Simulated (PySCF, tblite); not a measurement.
# C4H9N3Si: geometry, infrared bands and NMR shifts

What infrared bands and NMR shifts should C4H9N3Si (`CCc1cnn([SiH3])n1`) show?

Programs: tblite 0.8.0 and PySCF 2.14.0, with density-fitted response routines of our own. Each step states its level of theory. These are calculated values for one molecule in the gas phase, unless marked as measured. Atoms are numbered from 0 throughout.

### 1 Starting geometry

17 atoms, charge 0, multiplicity 1; geometry from: force field or distance geometry start.

Bonds of the start (Å): C0–C1 1.52, C1–C2 1.50, C2–C3 1.39, C3–N4 1.34, N4–N5 1.36, N5–Si6 1.79, N5–N7 1.35, N7–C2 1.34, C0–H8 1.09, C0–H9 1.11, C0–H10 1.09, C1–H11 1.08, C1–H12 1.09, C3–H13 1.09, Si6–H14 1.50, Si6–H15 1.48, Si6–H16 1.49.

### 2 Optimising the geometry with GFN2-xTB

The job: settings as JSON, then the geometry in Å.

```
{"job": {"kind": "relax", "xc": "GFN2-xTB", "basis": "xTB"}, "charge": 0, "multiplicity": 1}
C     -2.501500     0.574500     0.915900
C     -1.931900     0.162800    -0.433700
C     -0.501700    -0.281000    -0.309900
C      0.004900    -1.560300    -0.109400
N      1.338700    -1.532000    -0.055300
N      1.583300    -0.209200    -0.260200
Si     3.253100     0.445600    -0.297200
N      0.508500     0.598700    -0.408900
H     -1.947200     1.413300     1.347300
H     -3.557100     0.886600     0.801600
H     -2.483800    -0.249700     1.634700
H     -2.008300     0.990700    -1.128400
H     -2.534400    -0.657300    -0.829000
H     -0.510200    -2.508200     0.022900
H      3.692800     0.866900     1.073200
H      3.357100     1.634800    -1.176400
H      4.230600    -0.564100    -0.797100
```

Run with:

```bash
$ OMP_NUM_THREADS=1 python probes_run.py task.json out
```

This one command runs all jobs of the session in turn.

Log:

```text
step      E/eV     max force
  0    -643.59199    2.968
  1    -643.79276    0.823
  2    -643.82260    0.393
  3    -643.83550    0.295
  4    -643.84364    0.299
  5    -643.85992    0.419
  6    -643.87587    0.425
  7    -643.88922    0.221
  8    -643.89456    0.171
  9    -643.89716    0.104
 10    -643.89844    0.095
 11    -643.89940    0.061
 12    -643.90000    0.044
 13    -643.90038    0.076
 14    -643.90068    0.071
 15    -643.90096    0.036
 16    -643.90119    0.034
 17    -643.90140    0.047
 18    -643.90163    0.064
 19    -643.90191    0.058
 20    -643.90222    0.045
 21    -643.90253    0.043
 22    -643.90280    0.041
 23    -643.90298    0.043
 24    -643.90311    0.026
 25    -643.90324    0.029
 26    -643.90339    0.032
 27    -643.90355    0.034
 28    -643.90369    0.026
 29    -643.90379    0.027
 30    -643.90388    0.024
 31    -643.90398    0.027
 32    -643.90409    0.026
 33    -643.90418    0.029
 34    -643.90426    0.023
 35    -643.90434    0.021
 36    -643.90441    0.021
 37    -643.90449    0.022
 38    -643.90455    0.021
 39    -643.90461    0.015
 40    -643.90464    0.013
 41    -643.90468    0.015
 42    -643.90471    0.018
 43    -643.90476    0.017
 44    -643.90479    0.013
 45    -643.90482    0.013
 46    -643.90484    0.013
 47    -643.90487    0.016
 48    -643.90491    0.018
 49    -643.90494    0.012
 50    -643.90497    0.013
 51    -643.90499    0.015
 52    -643.90502    0.020
 53    -643.90506    0.023
 54    -643.90509    0.014
 55    -643.90511    0.009
```

Along the way: (not every step is listed)

```
step  energy from step 0 (eV)  largest force (eV/Å)
   0                   0.0000                2.9682
   1                  -0.2008                0.8235
   2                  -0.2306                0.3927
   3                  -0.2435                0.2947
   4                  -0.2517                0.2991
   5                  -0.2679                0.4192
   6                  -0.2839                0.4248
   7                  -0.2972                0.2211
   8                  -0.3026                0.1708
  12                  -0.3080                0.0442
  16                  -0.3092                0.0338
  20                  -0.3102                0.0448
  24                  -0.3111                0.0260
  28                  -0.3117                0.0258
  32                  -0.3121                0.0258
  36                  -0.3124                0.0208
  40                  -0.3126                0.0131
  44                  -0.3128                0.0128
  48                  -0.3129                0.0177
  50                  -0.3130                0.0130
  51                  -0.3130                0.0149
  52                  -0.3130                0.0205
  53                  -0.3131                0.0229
  54                  -0.3131                0.0139
  55                  -0.3131                0.0094
```

Close pairs (by a distance rule), those that changed most:

```
   bond  before (Å)  after (Å)  change (Å)
  N4–N5       1.361      1.324      -0.037
Si6–H14       1.500      1.463      -0.036
 N5–Si6       1.794      1.759      -0.035
Si6–H16       1.492      1.458      -0.034
  N5–N7       1.353      1.325      -0.028
Si6–H15       1.483      1.457      -0.025
  C2–N7       1.343      1.321      -0.022
  C2–C3       1.390      1.411      +0.020
```

The end geometry stands in the next job.

### 3 Harmonic vibrations with GFN2-xTB

The job: settings as JSON, then the geometry in Å.

```
{"job": {"kind": "ir", "xc": "GFN2-xTB", "basis": "xTB"}, "charge": 0, "multiplicity": 1}
C     -2.457802     0.555926     0.920015
C     -1.909519     0.177345    -0.456945
C     -0.492706    -0.261154    -0.354137
C      0.022849    -1.543278    -0.070308
N      1.336443    -1.463410    -0.040732
N      1.616725    -0.194399    -0.293873
Si     3.248681     0.462963    -0.278413
N      0.539441     0.553314    -0.484740
H     -1.876799     1.373432     1.340618
H     -3.495632     0.870134     0.838135
H     -2.403612    -0.292744     1.598999
H     -1.964319     1.040962    -1.120921
H     -2.505580    -0.633749    -0.880975
H     -0.493268    -2.466424     0.094875
H      3.566801     0.845174     1.098010
H      3.173834     1.617666    -1.164594
H      4.087464    -0.629726    -0.754925
```

Log:

```text
mode    cm-1     km/mol
  1      11.6      0.04
  2      19.2      0.16
  3      95.7      3.49
  4     130.6      3.73
  5     167.7      1.89
  6     209.0      0.54
  7     329.8      0.19
  8     383.9      2.16
  9     477.8     37.58
 10     567.3     62.86
 11     582.3     72.95
 12     662.9      1.06
 13     674.7      4.66
 14     713.4      5.79
 15     728.6    220.47
 16     771.5    164.99
 17     785.9    429.27
 18     818.5      5.55
 19     831.7      2.93
 20     990.4     16.82
 21    1002.0      4.69
 22    1033.4     13.96
 23    1080.1      7.52
 24    1082.3     13.01
 25    1121.3      0.27
 26    1228.6     55.88
 27    1238.9    120.76
 28    1243.2     94.28
 29    1314.5      0.27
 30    1386.0      6.00
 31    1405.8      0.75
 32    1437.4     26.78
 33    1467.9      1.25
 34    1497.7      3.57
 35    1502.7      4.13
 36    1544.1     14.82
 37    2267.2    272.24
 38    2319.4    128.44
 39    2329.1    313.73
 40    2976.0     32.07
 41    2997.5     15.99
 42    3031.3     45.51
 43    3035.5     47.84
 44    3041.0     24.31
 45    3183.4     25.19
```

Which atoms move in the most intense modes:

```
cm⁻¹  km/mol                                 atoms
 729   220.5                    H15 46 %, H16 45 %
 772   165.0          H14 58 %, H15 20 %, H16 18 %
 786   429.3          H14 32 %, H16 30 %, H15 29 %
1239   120.8                      N5 59 %, N7 23 %
1243    94.3  N5 32 %, H11 19 %, N4 16 %, H12 13 %
2267   272.2                              H14 97 %
2319   128.4                    H16 59 %, H15 39 %
2329   313.7                    H15 57 %, H16 38 %
```

### 4 Chemical shifts: PBE0/pcSseg-1

The job, as its differences from that of step 3:

```diff
@@ -1,2 +1,2 @@
-{"job": {"kind": "ir", "xc": "GFN2-xTB", "basis": "xTB"}, "charge": 0, "multiplicity": 1}
+{"job": {"kind": "nmr", "xc": "PBE0", "basis": "pcSseg-1"}, "charge": 0, "multiplicity": 1}
 C     -2.457802     0.555926     0.920015
```

Level: GIAO PBE0/pcSseg-1 NMR shielding, non-relativistic, gas phase.

Log:

```text
coarse grid: 14736 points
cycle   1  E = -610.9428554493  dE =  1.258e+00  |g| = 4.181e-01  |ddm| = 3.843e+00
cycle   2  E = -610.9143892531  dE =  2.847e-02  |g| = 5.664e-01  |ddm| = 8.246e-01
cycle   3  E = -610.9814351386  dE = -6.705e-02  |g| = 1.269e-01  |ddm| = 4.819e-01
cycle   4  E = -610.9845024067  dE = -3.067e-03  |g| = 4.826e-02  |ddm| = 1.312e-01
cycle   5  E = -610.9850108147  dE = -5.084e-04  |g| = 1.072e-02  |ddm| = 3.974e-02
cycle   6  E = -610.9850294244  dE = -1.861e-05  |g| = 4.591e-03  |ddm| = 1.066e-02
cycle   7  E = -610.9850340293  dE = -4.605e-06  |g| = 9.794e-04  |ddm| = 3.862e-03
final grid: 138088 points
cycle   8  E = -611.0274103708  dE = -3.420e-05  |g| = 7.327e-03  |ddm| = 3.254e-02
cycle   9  E = -611.0274055184  dE =  4.852e-06  |g| = 8.773e-03  |ddm| = 1.367e-02
cycle  10  E = -611.0274227734  dE = -1.726e-05  |g| = 1.880e-03  |ddm| = 7.386e-03
cycle  11  E = -611.0274235455  dE = -7.721e-07  |g| = 3.120e-04  |ddm| = 1.644e-03
cycle  12  E = -611.0274235655  dE = -2.004e-08  |g| = 9.459e-05  |ddm| = 3.327e-04
cycle  13  E = -611.0274235675  dE = -1.917e-09  |g| = 3.429e-05  |ddm| = 1.078e-04
cycle  14  E = -611.0274235677  dE = -2.226e-10  |g| = 1.662e-05  |ddm| = 4.154e-05
converged SCF energy = -611.0274235677

GIAO shielding tensors (ppm)
atom      isotropic    diamagn.    paramagn.     s11        s22        s33       span
  0 C      166.631     246.244     -79.612    155.779    158.228    185.887     30.108
  1 C      163.271     246.057     -82.787    152.104    164.302    173.405     21.301
  2 C       28.058     256.114    -228.056    -41.571      3.393    122.353    163.924
  3 C       45.560     253.270    -207.710    -42.025     52.619    126.087    168.112
  4 N     -118.503     326.397    -444.899   -365.780   -162.457    172.730    538.511
  5 N        1.123     330.595    -329.472   -109.002     15.981     96.390    205.392
  6 Si     395.343     881.198    -485.855    360.964    385.098    439.967     79.003
  7 N     -107.599     327.157    -434.756   -336.680   -150.801    164.684    501.364
  8 H       30.413      30.114       0.300     25.825     29.658     35.757      9.932
  9 H       30.346      27.389       2.957     26.278     26.907     37.853     11.575
 10 H       30.584      29.822       0.761     26.288     29.590     35.873      9.585
 11 H       28.685      30.059      -1.374     24.189     27.647     34.218     10.029
 12 H       29.002      29.934      -0.933     24.668     27.684     34.652      9.984
 13 H       23.974      32.439      -8.465     21.852     23.172     26.897      5.044
 14 H       26.602      29.422      -2.820     23.858     24.419     31.530      7.672
 15 H       26.364      29.581      -3.216     22.395     26.000     30.698      8.303
 16 H       26.389      28.926      -2.538     22.546     25.590     31.031      8.485
```

Wall time 35 s (1 thread of Arm Neoverse V2, shared host); peak memory 0.83 GiB.

Shifts follow as δ = σ(reference) − σ, with reference shieldings (ppm) from runs at the same level and on the same kind of geometry: ¹H TMS 31.72, ¹³C TMS 186.9, ²⁹Si TMS 349.2, ¹⁵N NH3 267.7. The references are single molecules in the gas phase, so shifts against H2O, NH3 or PH3 are not on the usual liquid scales. Atoms listed in one row are averaged.

```
        atoms                                          environment  σ (ppm)  δ (ppm)  δ scaled to CDCl3
           C2  substituted aromatic carbon next to a ring nitrogen     28.1    158.9              153.1
           C3                  aromatic CH next to a ring nitrogen     45.6    141.4              136.1
           C1                          sp3 CH2 on an aromatic ring    163.3     23.7               21.2
           C0                                        methyl carbon    166.6     20.3               17.9
          H13   hydrogen on an aromatic CH next to a ring nitrogen    23.97     7.74               7.41
H14, H15, H16                    hydrogen on a silicon bonded to N    26.45     5.27                  –
     H11, H12           hydrogen on an sp3 CH2 on an aromatic ring    28.84     2.87               2.81
  H8, H9, H10                          hydrogen on a methyl carbon    30.45     1.27               1.30
           N4                   pyridine-type nitrogen of an azole   -118.5    386.2                  –
           N7                   pyridine-type nitrogen of an azole   -107.6    375.3                  –
           N5                           pyrrole-type ring nitrogen      1.1    266.6                  –
          Si6                             silicon bonded to N, 3 H    395.3    -46.2                  –
```

The scaled column applies a straight-line fit of computed shieldings to shifts measured in CDCl3 (root-mean-square error 0.16 ppm for H, 1.9 ppm for C).

Charges from the same density, by scheme (e):

```
atoms  Mulliken    IAO  Hirshfeld  ESP fit
   C0     -0.28  -0.41      -0.12    -0.08
   C1     -0.14  -0.27      -0.07     0.05
   C2      0.00   0.06       0.03     0.16
   C3      0.05  -0.11      -0.03     0.09
   N4     -0.20  -0.23      -0.14    -0.56
   N5     -0.32  -0.14      -0.01     0.46
  Si6      0.68   0.77       0.39     0.48
   N7     -0.24  -0.25      -0.14    -0.57
```

Mayer bond orders: C0–C1 1.04, C1–C2 1.03, C2–C3 1.28, C3–N4 1.55, N4–N5 1.20, N5–Si6 0.77, N5–N7 1.19, N7–C2 1.49.

Ring of atoms C2, C3, N4, N5, N7: NICS(0) -12.8, NICS(1) -13.4, NICS(1)zz -33.5 ppm.

### 5 What came out

| quantity | value |
| --- | --- |
| strongest single infrared mode (GFN2-xTB) | 786 cm⁻¹, 429 km/mol |
| zero-point energy (GFN2-xTB) | 79.7 kcal/mol |
| ¹³C shifts against TMS (PBE0/pcSseg-1) | 158.9, 141.4, 23.7, 20.3 ppm |
| ¹H shifts against TMS (PBE0/pcSseg-1) | 7.74, 5.27, 2.87, 1.27 ppm |
| ¹⁵N shifts against NH3 (PBE0/pcSseg-1) | 386.2, 375.3, 266.6 ppm |
| ²⁹Si shifts against TMS (PBE0/pcSseg-1) | -46.2 ppm |

The optimisation took 55 steps and gained 0.313 eV; among the bonded pairs, N4–N5 (with another pair as far) changed most, from 1.361 to 1.324 Å. All 45 modes are real, so the xTB geometry is a minimum. The strongest single mode, at 786 cm⁻¹, has its largest shares on H14, H16 and H15 (the list is cut at 3 atoms). GFN2-xTB is a fitted tight-binding method: band positions and strengths are rough. Its intensities can rank the bands wrongly. At PBE0/pcSseg-1: Shielding is most anisotropic at N4 (span 539 ppm, paramagnetic term -445 ppm). NICS(1)zz of -33 ppm above the planar ring from C2 marks a diatropic (aromatic) ring current.
